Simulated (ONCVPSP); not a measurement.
# F: generating and testing an ONCV potential

Task: generate the file, and judge it by its errors in other configurations, its logarithmic derivatives, its ghosts and its cutoff.

Program: ONCVPSP 4.0.1. Reference atom: PBE, scalar-relativistic, spherical and spin-unpolarised. All values are calculated.

### Step 1. The atom and the settings

The settings as typed:

- element: fluorine (F, Z = 9)
- type: optimised norm-conserving Vanderbilt (ONCV)
- frozen core: [He]
- valence charge: 7
- reference configuration: 2s2 2p3 (charge +2)
- partial waves: 2s: rc 0.70 bohr, ncon 4, nbas 8, qcut 7.9 1/bohr, 2 projectors, debl 1.8 Ha; 2p: rc 0.95 bohr, ncon 3, nbas 7, qcut 17.5 1/bohr, 3 projectors, debl 3.4 Ha; d scattering state at 0.05 Ha: rc 1.00 bohr, ncon 4, nbas 7, qcut 11 1/bohr, 2 projectors, debl 3.1 Ha
- local potential: polynomial inside 0.55 bohr (lpopt 5, dvloc0 3 Ha)
- core correction: not asked for

The outer shells as boxes (Hund's rule for the drawing; the calculation is spin-unpolarised):

```
[He] core
2s [↑↓]
2p [↑ ][↑ ][↑ ]
```

An earlier all-electron run gives the scale for the radii.

All-electron outer shells of the reference configuration (PBE, scalar-relativistic, ld1.x):

| shell | level (eV) | outermost node (bohr) | outermost maximum (bohr) |
| --- | --- | --- | --- |
| 1s | -710.26 | – | 0.11 |
| 2s | -67.99 | 0.24 | 0.73 |
| 2p | -49.00 | – | 0.66 |

### Step 2. The generation run

F.dat reads:

```
# ATOM AND REFERENCE CONFIGURATION
# atsym  z   nc   nv     iexc    psfile
  F 9.00    1    2        4      upf
#
#   n    l    f
    1    0    2.00
    2    0    2.00
    2    1    3.00
#
# PSEUDOPOTENTIAL AND OPTIMIZATION
# lmax
    2
#
#   l,   rc,      ep,       ncon, nbas, qcut
    0    0.70    0.00    4    8    7.90
    1    0.95    0.00    3    7   17.50
    2    1.00    0.05    4    7   11.00
#
# LOCAL POTENTIAL
# lloc, lpopt,  rc(5),   dvloc0
    4    5    0.55    3.00
#
# VANDERBILT-KLEINMAN-BYLANDER PROJECTORs
# l, nproj, debl
    0    2    1.80
    1    3    3.40
    2    2    3.10
#
# MODEL CORE CHARGE
# icmod, fcfact, rcfact
    0    0.00    0.00
#
# LOG DERIVATIVE ANALYSIS
# epsh1, epsh2, depsh
   -4.00    5.00    0.02
#
# OUTPUT GRID
# rlmax, drl
    6.00    0.01
#
# TEST CONFIGURATIONS
# ncnf
    4
# nvcnf
#   n    l    f
    2
    2    0    2.00
    2    1    5.00
#
    2
    2    0    2.00
    2    1    4.00
#
    2
    2    0    2.00
    2    1    2.00
#
    2
    2    0    2.00
    2    1    1.00
#
```

Run with:

```console
$ oncvpsp.x < F.dat > F.out
```

What the program wrote to F.out (without the consistency checks and plot data):

```text
ONCVPSP  (Optimized Norm-Conservinng Vanderbilt PSeudopotential)
scalar-relativistic version 4.0.1

#   n    l    f        energy (Ha)
    1    0    2.00    -2.6101457E+01
    2    0    2.00    -2.4986589E+00
    2    1    3.00    -1.8008314E+00

Reference configufation results
  iterations    22
  all-electron total energy (Ha)   -9.76211871D+01

Begin loop to  construct optimized pseudo wave functions
and semi-local pseudopoentials for all angular momenta

WARNING wellstate: negative energy specified for n= 3 l=  0
WARNING scattering state with energy  0.25000000
WARNING will be used for the first projector

   Wellstate for l =  0  n =  4
     eigenvalue =   0.2500
     asymptotic potential =   0.7500
     half-point radius =  4.0757

Calculating optimized projector #   1

 for l=   0

    Fraction of norm inside rc  0.315431
    Optimizing pswf for qcut=   7.89 a_B^-1,  ecut=  31.16 Ha
    Residual kinetic energy error=  1.86D-02 Ha

    Energy error per electron        Cutoff
         Ha          eV             Ha
         0.01000     0.27211       37.66
         0.00100     0.02721      281.04
         0.00010     0.00272      355.76
         0.00001     0.00027      467.42

Calculating optimized projector #   2

 for l=   0

    Fraction of norm inside rc  0.023090
    Optimizing pswf for qcut=   7.89 a_B^-1,  ecut=  31.16 Ha
    Residual kinetic energy error=  2.36D-03 Ha

    Energy error per electron        Cutoff
         Ha          eV             Ha
         0.01000     0.27211       18.16
         0.00100     0.02721       38.63
         0.00010     0.00272      257.34
         0.00001     0.00027      473.45

   Wellstate for l =  1  n =  4
     eigenvalue =   1.5992
     asymptotic potential =   2.0992
     half-point radius =  2.4641

   Wellstate for l =  1  n =  5
     eigenvalue =   4.9992
     asymptotic potential =   5.4992
     half-point radius =  2.2783

Calculating optimized projector #   1

 for l=   1

    Fraction of norm inside rc  0.619617
    Optimizing pswf for qcut=  17.50 a_B^-1,  ecut= 153.12 Ha
    Residual kinetic energy error=  1.69D-09 Ha

    Energy error per electron        Cutoff
         Ha          eV             Ha
         0.01000     0.27211       61.55
         0.00100     0.02721       82.59
         0.00010     0.00272      100.43
         0.00001     0.00027      115.91

Calculating optimized projector #   2

 for l=   1

    Fraction of norm inside rc  0.042141
    Optimizing pswf for qcut=  17.50 a_B^-1,  ecut= 153.12 Ha
    Residual kinetic energy error=  2.19D-09 Ha

    Energy error per electron        Cutoff
         Ha          eV             Ha
         0.01000     0.27211       48.66
         0.00100     0.02721       73.34
         0.00010     0.00272       94.20
         0.00001     0.00027      111.61

Calculating optimized projector #   3

 for l=   1

    Fraction of norm inside rc  0.031547
    Optimizing pswf for qcut=  17.50 a_B^-1,  ecut= 153.12 Ha
    Residual kinetic energy error=  1.05D-08 Ha

    Energy error per electron        Cutoff
         Ha          eV             Ha
         0.01000     0.27211       54.34
         0.00100     0.02721       79.32
         0.00010     0.00272      100.69
         0.00001     0.00027      118.58

   Wellstate for l =  2  n =  3
     eigenvalue =   0.0500
     asymptotic potential =   0.5500
     half-point radius =  2.3504

   Wellstate for l =  2  n =  5
     eigenvalue =   3.1500
     asymptotic potential =   3.6500
     half-point radius =  2.7942

Calculating optimized projector #   1

 for l=   2

    Fraction of norm inside rc  0.028443
    Optimizing pswf for qcut=  10.99 a_B^-1,  ecut=  60.34 Ha
    Residual kinetic energy error=  2.41D-06 Ha

    Energy error per electron        Cutoff
         Ha          eV             Ha
         0.01000     0.27211       11.02
         0.00100     0.02721       24.45
         0.00010     0.00272       39.65
         0.00001     0.00027       52.53

Calculating optimized projector #   2

 for l=   2

    Fraction of norm inside rc  0.055469
    Optimizing pswf for qcut=  10.99 a_B^-1,  ecut=  60.34 Ha
    Residual kinetic energy error=  2.13D-05 Ha

    Energy error per electron        Cutoff
         Ha          eV             Ha
         0.01000     0.27211       21.44
         0.00100     0.02721       37.27
         0.00010     0.00272       51.90
         0.00001     0.00027       64.69

Construct Vanderbilt / Kleinmman-Bylander projectors

B matrix Hermiticity error, ll=   0
   1   2   -1.2749E-04

  Orthonormal projector coefficients  6.0944E+01  1.0878E+01

B matrix Hermiticity error, ll=   1
   1   2   -1.8616E-04
   1   3    2.9654E-04
   2   3    7.0224E-05

  Orthonormal projector coefficients -1.0509E+01 -3.3924E+00 -4.0655E-01

B matrix Hermiticity error, ll=   2
   1   2   -3.3900E-05

  Orthonormal projector coefficients -3.2891E+00 -8.2039E-01

Pseudoatom total energy  -21.981791

Diagnostic tests using Vanderbilt-Kleinman-Bylander pseudopotentials
  1 or more projectors used as specified by nproj input data

   l    rcore       rmatch      e in        delta e   norm test  slope test

   0   0.7004018   0.7216675  -2.4986589  -0.0000409   1.0000779   0.9996397
   0   0.7004018   0.7216675   0.2500000   0.0000487   1.0002916   1.0002916

   1   0.9502639   0.9791160  -1.8008314  -0.0000621   1.0000748   1.0000570
   1   0.9502639   0.9791160   1.5991686  -0.0000107   1.0002402   1.0002402
   1   0.9502639   0.9791160   4.9991686   0.0000606   1.0003640   1.0003640

   2   1.0028271   1.0332751   0.0500000   0.0000180   1.0000965   1.0000965
   2   1.0028271   1.0332751   3.1500000   0.0000219   1.0002100   1.0002100

 Testing for bound ghosts
   n   l    E NL Schr. Eq   E Basis Diag.   E Cutoff

   1   0       -2.498700       -2.428172    530.92

   2   1       -1.800894       -1.791499    334.28

   3   2       -0.281758        0.292349    253.55

 Testing for highly-localized positive-energy ghosts
       l    <radius>/rc     E Basis Diag.   E Cutoff

Test configuration 0

   n   l     f        eae           eps        diff
   1   0  2.0000  -26.10145694
   2   0  2.0000   -2.49865894   -2.49869987   -4.09D-05
   2   1  3.0000   -1.80083139   -1.80089353   -6.21D-05

    Total energies and differences
      AE_ref= -9.76211871D+01  AE_tst= -9.76211871D+01  dif=  0.00D+00
      PS_ref= -2.19817915D+01  PS_tst= -2.19817915D+01  dif= -1.42D-14
      PSP excitation error=  1.42D-14

Test configuration 1

   n   l     f        eae           eps        diff
   1   0  2.0000  -24.37853201
   2   0  2.0000   -1.09878951   -1.09776751    1.02D-03
   2   1  5.0000   -0.40834358   -0.40872009   -3.77D-04

    Total energies and differences
      AE_ref= -9.76211871D+01  AE_tst= -9.97443626D+01  dif= -2.12D+00
      PS_ref= -2.19817915D+01  PS_tst= -2.41061418D+01  dif= -2.12D+00
      PSP excitation error=  1.17D-03

Test configuration 2

   n   l     f        eae           eps        diff
   1   0  2.0000  -25.14104769
   2   0  2.0000   -1.74146106   -1.74106251    3.99D-04
   2   1  4.0000   -1.04032161   -1.04100148   -6.80D-04

    Total energies and differences
      AE_ref= -9.76211871D+01  AE_tst= -9.90317940D+01  dif= -1.41D+00
      PS_ref= -2.19817915D+01  PS_tst= -2.33929658D+01  dif= -1.41D+00
      PSP excitation error=  5.67D-04

Test configuration 3

   n   l     f        eae           eps        diff
   1   0  2.0000  -27.24451375
   2   0  2.0000   -3.35182559   -3.35132879    4.97D-04
   2   1  2.0000   -2.67390524   -2.67065043    3.25D-03

    Total energies and differences
      AE_ref= -9.76211871D+01  AE_tst= -9.53928083D+01  dif=  2.23D+00
      PS_ref= -2.19817915D+01  PS_tst= -1.97545799D+01  dif=  2.23D+00
      PSP excitation error=  1.17D-03

Test configuration 4

   n   l     f        eae           eps        diff
   1   0  2.0000  -28.56075320
   2   0  2.0000   -4.28883443   -4.28494849    3.89D-03
   2   1  1.0000   -3.64869436   -3.63516696    1.35D-02

    Total energies and differences
      AE_ref= -9.76211871D+01  AE_tst= -9.22396581D+01  dif=  5.38D+00
      PS_ref= -2.19817915D+01  PS_tst= -1.66088239D+01  dif=  5.37D+00
      PSP excitation error=  8.56D-03
```

It took 2.8 s on 1 thread, shared host.

The projector energies used in the s channel were -2.499, 0.250 Ha; the program set a typed value aside.

All-electron and pseudo partial waves u(r) = r·R(r), from the program's wave files:

```
r (bohr)   2p AE   2p PS
   0.050  0.0506  0.0271
   0.100  0.1633  0.1046
   0.150  0.2999  0.2216
   0.200  0.4388  0.3626
   0.250  0.5681  0.5111
   0.300  0.6818  0.6517
   0.350  0.7779  0.7736
   0.400  0.8558  0.8702
   0.450  0.9168  0.9408
   0.500  0.9614  0.9868
   0.550  0.9913  1.0129
   0.600  1.0083  1.0239
   0.650  1.0139  1.0235
   0.700  1.0099  1.0149
   0.750  0.9980  1.0001
   0.800  0.9796  0.9802
   0.850  0.9559  0.9560
   0.900  0.9281  0.9280
   0.950  0.8972  0.8971
   1.000  0.8640  0.8639
   1.050  0.8292  0.8291
   1.100  0.7934  0.7933
   1.150  0.7571  0.7571
   1.200  0.7208  0.7207
   1.250  0.6847  0.6846
   1.300  0.6492  0.6491
```

### Step 3. The configuration tests of the same run

The tests as a table, with energies relative to 2s2 2p3.

```tsv
valence configuration	charge	ΔE all-electron (eV)	error AE − PS (meV)
2s2 2p5	0	-57.775	+32
2s2 2p4	+1	-38.385	+15
2s2 2p2	+3	60.637	+32
2s2 2p1	+4	146.439	+233
```

### Step 4. Scattering by logarithmic derivatives

Taken from the files of the generation run. The phase is arctan(r·R′/R) of the radial function R, unwrapped, with energies in Ha. A pole is an energy at which the radial function vanishes at the test radius. The pseudo phase is shifted by a multiple of π to meet the all-electron one at the reference energy. Levels narrower than the energy grid can be missing from the poles. The last column is the largest difference on the grid between −0.5 and +0.5 Ha.

| channel | radius (bohr) | reference (Ha) | poles AE | poles PS | window around the reference with phases within 0.05 rad (Ha) | largest difference near zero (rad) |
| --- | --- | --- | --- | --- | --- | --- |
| s | 0.71 | -2.50 | none | none | the whole range | 0.000 |
| p | 0.96 | -1.80 | 0.90 | 0.90 | the whole range | 0.000 |
| d | 1.01 | 0.05 | none | none | the whole range | 0.000 |

Phases (rad) along the scan:

```
E (Ha)    s AE    s PS    p AE    p PS
 -3.98  -0.349  -0.349   0.343   0.343
 -3.50  -0.485  -0.485   0.037   0.037
 -3.02  -0.611  -0.611  -0.324  -0.324
 -2.54  -0.723  -0.723  -0.664  -0.664
 -2.06  -0.822  -0.822  -0.930  -0.930
 -1.58  -0.909  -0.909  -1.121  -1.121
 -1.10  -0.984  -0.984  -1.258  -1.258
 -0.62  -1.049  -1.049  -1.361  -1.361
 -0.14  -1.107  -1.107  -1.441  -1.441
  0.34  -1.157  -1.157  -1.506  -1.506
  0.82  -1.201  -1.201  -1.563  -1.563
  1.30  -1.240  -1.240  -1.613  -1.613
  1.78  -1.274  -1.274  -1.661  -1.661
  2.26  -1.306  -1.306  -1.707  -1.707
  2.74  -1.334  -1.334  -1.755  -1.755
  3.22  -1.360  -1.360  -1.806  -1.806
  3.70  -1.383  -1.383  -1.864  -1.864
  4.18  -1.405  -1.405  -1.931  -1.931
  4.66  -1.425  -1.425  -2.014  -2.014
```

### Step 5. Plane-wave cutoff and ghosts

Read off the output, the cutoffs (Ha) at which the residual kinetic energy of the hardest occupied pseudo-wave falls to 1 and 0.1 mHa per electron: 281 Ha and 356 Ha.

The program's own ghost test: no bound ghost flagged; no localised positive-energy state flagged.

Cutoff (Ha) at which the first wave of each channel reaches a given error (Ha per electron):

```
  error      s      p     d
1.0e-02   37.7   61.5  11.0
3.2e-03  103.6   72.9  17.1
1.0e-03  281.0   82.6  24.5
3.2e-04  328.2   92.3  31.9
1.0e-04  355.8  100.4  39.7
3.2e-05  380.0  108.3  46.4
1.0e-05  467.4  115.9  52.5
```

### Step 6. Outcome

```
                                                quantity                  value
  cutoffs for 1 and 0.1 mHa per electron, occupied waves      281 Ha and 356 Ha
                                            bound ghosts             none found
                                          GHOST(+) flags     none at low energy
                            largest test error (AE − PS)  +233 meV, for 2s2 2p1
largest phase difference near zero energy, channels read              0.000 rad
                 projector energies reset by the program    s: -2.499, 0.250 Ha
```

What this shows: By total energies transferability is fair for so large an energy: the largest error is 233 meV on 146.4 eV, for 2s2 2p1. It counts as very hard, with 281 Ha needed at the looser tolerance. At the looser tolerance the 2s wave is the slowest; 2p needs 83 Ha. It is free of bound ghosts as far as tested. Near zero energy the phases of the channels with partial waves agree within 0.001 rad. All of this concerns the isolated atom, not yet a solid.
